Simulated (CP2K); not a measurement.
# C2H2ClSi (SMILES [C]#C[SiH2]Cl): IPEA1-xTB, part 2 of 2

CP2K 2026.2.

**3. The distorted shape**

The input, qs.inp:

```
&GLOBAL
  PROJECT_NAME qs
  RUN_TYPE ENERGY_FORCE
  PRINT_LEVEL MEDIUM
&END GLOBAL
&FORCE_EVAL
  METHOD Quickstep
  &DFT
    CHARGE 0
    MULTIPLICITY 2
    UKS T
    # Quickstep
    &QS
      METHOD XTB
      EPS_DEFAULT 1.0E-10
      &XTB
        GFN_TYPE TBLITE
        &TBLITE
          METHOD IPEA1
        &END TBLITE
        CHECK_ATOMIC_CHARGES F
      &END XTB
    &END QS
    &POISSON
      PERIODIC NONE
      POISSON_SOLVER ANALYTIC
    &END POISSON
    &SCF
      SCF_GUESS ATOMIC
      EPS_SCF 1.0E-06
      MAX_SCF 150
      ADDED_MOS 4
      &DIAGONALIZATION
        ALGORITHM STANDARD
      &END DIAGONALIZATION
      &MIXING
        METHOD DIRECT_P_MIXING
        ALPHA 0.4
      &END MIXING
      &SMEAR ON
        METHOD FERMI_DIRAC
        ELECTRONIC_TEMPERATURE [K] 300
      &END SMEAR
    &END SCF
    # extra output
    &PRINT
      &MOMENTS
        PERIODIC F
        REFERENCE COM
        MAX_MOMENT 1
      &END MOMENTS
      &MO ON
        ENERGIES T
        OCCUPATION_NUMBERS T
        NDIGITS 6
        &EACH
          QS_SCF 0
        &END EACH
        ADD_LAST NUMERIC
      &END MO
      &HIRSHFELD OFF
      &END HIRSHFELD
    &END PRINT
  &END DFT
  &SUBSYS
    &CELL
      ABC [angstrom] 14.9 15.6 14.5
      PERIODIC NONE
    &END CELL
    &COORD
      C      8.832490     5.978376     8.478102
      C      8.476706     7.019766     7.900282
      Si     7.844372     8.568988     7.227498
      Cl     5.990180     8.299876     6.021898
      H      8.909820     9.038632     6.159316
      H      7.493878     9.621624     8.167544
    &END COORD
  &END SUBSYS
  # extra output
  &PRINT
    &FORCES ON
    &END FORCES
  &END PRINT
&END FORCE_EVAL
```

On the command line:

```
$ OMP_NUM_THREADS=1 cp2k.psmp qs.inp > qs.out
```

The program printed:

```text
CP2K| version string:                                       CP2K version 2026.2
 CP2K| Input file name                                                    qs.inp

 GLOBAL| Basis set file name                                           BASIS_SET
 GLOBAL| Potential file name                                           POTENTIAL
 GLOBAL| Coordinate file name                                      __STD_INPUT__
 GLOBAL| Method name                                                        CP2K
 GLOBAL| Project name                                                         qs
 GLOBAL| Run type                                                   ENERGY_FORCE
 GLOBAL| FFT library                                                       FFTW3
 GLOBAL| Diagonalization library                                       ScaLAPACK
 GLOBAL| Global print level                                               MEDIUM
 GLOBAL| Total number of message passing processes                             1
 GLOBAL| Number of threads for this process                                    1
 GLOBAL| CPU model name                                                  UNKNOWN

 CELL| Volume [angstrom^3]:                                          3370.380000
 CELL| Vector a [angstrom]:      14.900     0.000     0.000   |a| =    14.900000
 CELL| Vector b [angstrom]:       0.000    15.600     0.000   |b| =    15.600000
 CELL| Vector c [angstrom]:       0.000     0.000    14.500   |c| =    14.500000
 CELL| Angle (b,c), alpha [degree]:                                    90.000000
 CELL| Angle (a,c), beta  [degree]:                                    90.000000
 CELL| Angle (a,b), gamma [degree]:                                    90.000000
 CELL| Numerically orthorhombic:                                             YES
 CELL| Periodicity                                                          NONE

 GENERATE|  Preliminary Number of Bonds generated:                             0
 GENERATE|  Achieved consistency in connectivity generation.

                  #####   #####        #     #   #     #       #
                 #     # #     #      #    ##### #     #   # #####  ####
                 #     # #           #       #   ###   #       #   #    #
                 #     #  #####     #        #   #  #  #   #   #   ######
                 #   # #       #   #         #   #   # #   #   #   #
                 #    #  #     #  #          #   #  #  # # #   #    #   #
                  #### #  #####  #           #   ###   ##  #   #     ###

                                   IPEA1-xTB
                                 Version 0.0

 xTB| Parameter file                                             xTB1_parameters
 xTB| Basis expansion STO-NG                                                   6
 xTB| Basis expansion STO-NG for Hydrogen                                      4
 xTB| Repulsive pair potential accuracy                               0.1000E-09
 xTB| Repulsive enhancement factor                                      0.000000
 xTB| Halogen interaction potential                                            T
 xTB| Halogen interaction potential cutoff radius                         20.000
 xTB| Nonbonded interactions                                                   F
 xTB| vdW potential type:                                              DFTD3(BJ)
 xTB| D3 Dispersion: Parameter                                         dftd3.dat
 xTB| Huckel constants ks kp kd                        1.850     2.250     2.000
 xTB| Huckel constants ksp k2sh                                  2.080     2.850
 xTB| Mataga-Nishimoto exponent                                            2.000
 xTB| Repulsion potential exponent                                         1.500
 xTB| Coordination number scaling kcn(s) kcn(p) kc     0.006    -0.003    -0.005
 xTB| Electronegativity scaling                                           -0.007
 xTB| Halogen potential scaling kxr kx2                          1.300     0.440
 xTB| SCC mixer:                                                       AUTO
 xTB| tblite accuracy:                                                 1.000E+00
 xTB| tblite SCC mixer damping:                                            0.400
 xTB| tblite SCC mixer iterations:                                           250
 xTB| tblite SCC mixer memory:                                               250
 xTB| tblite SCC mixer solver:                                         GVD
 xTB| tblite SCC mixer omega0:                                         1.000E-02
 xTB| tblite SCC mixer min weight:                                     1.000E+00
 xTB| tblite SCC mixer max weight:                                     1.000E+05
 xTB| tblite SCC mixer weight factor:                                  1.000E-02

 ATOMIC KIND INFORMATION

  1. Atomic kind: C                                     Number of atoms:       2

     Orbital Basis Set                                                 C _STO-9G

       Number of orbital shell sets:                                           3
       Number of orbital shells:                                               3
       Number of primitive Cartesian functions:                               21
       Number of Cartesian basis functions:                                    5
       Number of spherical basis functions:                                    5
       Norm type:                                                              3

     AE Potential information for                                         Carbon
       Gaussian exponent of the core charge distribution:               3.373250
       Electronic configuration (s p d ...):                       2   2   0   0

[... 125 lines left out ...]
  Step     Update method      Time    Convergence         Total energy    Change
[... 19 lines left out ...]
  *** SCF run converged in    17 steps ***

  Core Hamiltonian energy:                                    -12.16587643147160
  Repulsive potential energy:                                   0.15470036512173
  Electrostatic energy:                                         0.00459883843452
  Self-consistent dispersion energy:                            0.00000000000000
  Non-self consistent dispersion energy:                       -0.00220894160600
  Correction for halogen bonding:                               0.00000000000000
  Electronic entropic energy:                                  -0.00000001335211
  Fermi energy:                                                -0.43354597071052

  Total energy:                                               -12.01852714044663
  Total energy (extrapolated to T->0):                        -12.01852713377058

 MULLIKEN POPULATION ANALYSIS

 # Atom  Element  Kind  Atomic population (alpha,beta)   Net charge  Spin moment
      1   C          1           2.449495     1.547971     0.002533     0.901524
      2   C          1           2.015532     2.023887    -0.039419    -0.008355
      3   Si         2           1.895000     1.822968     0.282031     0.072032
      4   Cl         3           3.594268     3.593572    -0.187840     0.000696
      5   H          4           0.530847     0.501163    -0.032010     0.029684
      6   H          4           0.514857     0.510438    -0.025296     0.004419
 # Total charge and spin        11.000000    10.000000    -0.000000

 TB_DIPOLE| Dipole type                                             non-periodic
 TB_DIPOLE| Ref. Point [Bohr]      13.86270482      14.97517166      13.24091496
 TB_DIPOLE| Moment [a.u.]           0.56810644       0.11980286       0.40349360
 TB_DIPOLE| Moment [Debye]          1.44398239       0.30450848       1.02557833
 TB_DIPOLE| Derivative [a.u.]       0.00000000       0.00000000       0.00000000

 MO| ALPHA EIGENVALUES AND OCCUPATION NUMBERS
 MO|
 MO|  Index      Eigenvalue [a.u.]        Eigenvalue [eV]             Occupation
 MO|      1              -0.908613             -24.724629               1.000000
 MO|      2              -0.811790             -22.089940               1.000000
 MO|      3              -0.677776             -18.443230               1.000000
[... 28 lines of this table left out ...]
 MO|     32               8.583555             233.570399               0.000000
 MO| Sum:                                                              11.000000
 MO| E(Fermi):           -0.433546 a.u.        -11.797386 eV

 MO| BETA EIGENVALUES AND OCCUPATION NUMBERS
 MO|
 MO|  Index      Eigenvalue [a.u.]        Eigenvalue [eV]             Occupation
 MO|      1              -0.908373             -24.718083               1.000000
 MO|      2              -0.792019             -21.551936               1.000000
 MO|      3              -0.671060             -18.260461               1.000000
[... 10 lines of this table left out ...]
 MO|     14              -0.182702              -4.971587               0.000000
 MO| Sum:                                                              10.000000
 MO| E(Fermi):           -0.433546 a.u.        -11.797386 eV

 ENERGY| Total FORCE_EVAL ( QS ) energy [hartree]            -12.018527140446633

 FORCES| Atomic forces [hartree/bohr]
 FORCES|   Atom     x               y               z               |f|
 FORCES|      1 -2.14778852E-02  6.22554175E-02 -3.48381213E-02   7.45032298E-02
 FORCES|      2  1.92584149E-02 -6.47011151E-02  3.75190185E-02   7.72321021E-02
 FORCES|      3 -2.67802773E-02  2.54712904E-02 -6.71238669E-02   7.66262579E-02
 FORCES|      4  5.89287345E-02  6.29031955E-03  3.90569832E-02   7.09761354E-02
 FORCES|      5 -3.41102491E-02 -1.47506218E-02  3.35005817E-02   5.00337777E-02
 FORCES|      6  4.18126220E-03 -1.45652907E-02 -8.11459525E-03   1.71894532E-02
 FORCES| Sum     5.98479599E-17  3.03576608E-16 -4.85722573E-17
 FORCES| Total atomic force                                       3.13208875E-16

 MEMORY| Estimated peak process memory [MiB]                                 144

 -------------------------------------------------------------------------------
 ----                             MULTIGRID INFO                            ----
 -------------------------------------------------------------------------------
 total grid count     :          4160              cutoff [a.u.]            1.00

 -------------------------------------------------------------------------------
 -                                                                             -
 -                                T I M I N G                                  -
 -                                                                             -
 -------------------------------------------------------------------------------
 SUBROUTINE                       CALLS  ASD         SELF TIME        TOTAL TIME
                                MAXIMUM       AVERAGE  MAXIMUM  AVERAGE  MAXIMUM
 CP2K                                 1  1.0    0.004    0.004    0.094    0.094
 qs_forces                            1  2.0    0.000    0.000    0.079    0.079
 qs_energies                          1  3.0    0.000    0.000    0.074    0.074
 scf_env_do_scf                       1  4.0    0.000    0.000    0.066    0.066
 scf_env_do_scf_inner_loop           17  5.0    0.003    0.003    0.066    0.066
 qs_scf_new_mos                      17  6.0    0.000    0.000    0.057    0.057
 cp_dbcsr_plus_fm_fm_t               38  7.9    0.001    0.001    0.034    0.034
 calculate_dm_sparse                 36  7.0    0.000    0.000    0.033    0.033
 dbcsr_multiply_generic              38  8.9    0.002    0.002    0.025    0.025
 make_m2s                            76  9.9    0.001    0.001    0.012    0.012
 copy_dbcsr_to_fm                    68  7.4    0.001    0.001    0.011    0.011
 dbcsr_complete_redistribute        143  9.2    0.005    0.005    0.010    0.010
 qs_diis_b_step                      16  7.0    0.000    0.000    0.010    0.010
 eigensolver                         35  7.0    0.002    0.002    0.009    0.009
 qs_init_subsys                       1  2.0    0.003    0.003    0.009    0.009
 -------------------------------------------------------------------------------

 -------------------------------------------------------------------------------
```

It took 0.51 s on 1 thread of Arm Neoverse N1, shared host; peak memory 0.14 GiB.

**4. Summary of results**

What follows sums up all 2 parts.

At IPEA1-xTB:

| quantity | value |
| --- | --- |
| first shape: total energy | -12.04812 Eh |
| first shape: dipole moment (from atomic charges alone) | 0.65 D |
| first shape: HOMO energy (highest over α and β) | -11.81 eV |
| first shape: LUMO energy (lowest over α and β) | -11.05 eV |
| first shape: largest force on an atom | 1.778 eV/Å |
| distorted shape: total energy | -12.01853 Eh |
| distorted shape: dipole moment (from atomic charges alone) | 1.80 D |
| distorted shape: HOMO energy (highest over α and β) | -12.18 eV |
| distorted shape: LUMO energy (lowest over α and β) | -11.42 eV |
| distorted shape: largest force on an atom | 3.971 eV/Å |
| energy change with the atoms displaced | 0.805 eV |

What this shows: With the atoms displaced the energy rises by 0.81 eV (18.6 kcal/mol). The first shape isn't relaxed at this level, so the change isn't measured from a minimum. The largest force (first shape) is 1.78 eV/Å: the shape isn't a stationary point for this species at this level. The dipole (first shape) comes from point charges on the atoms alone, without atomic dipoles, so it is partial. The dipole (distorted shape) comes from point charges on the atoms alone, without atomic dipoles, so it is partial.
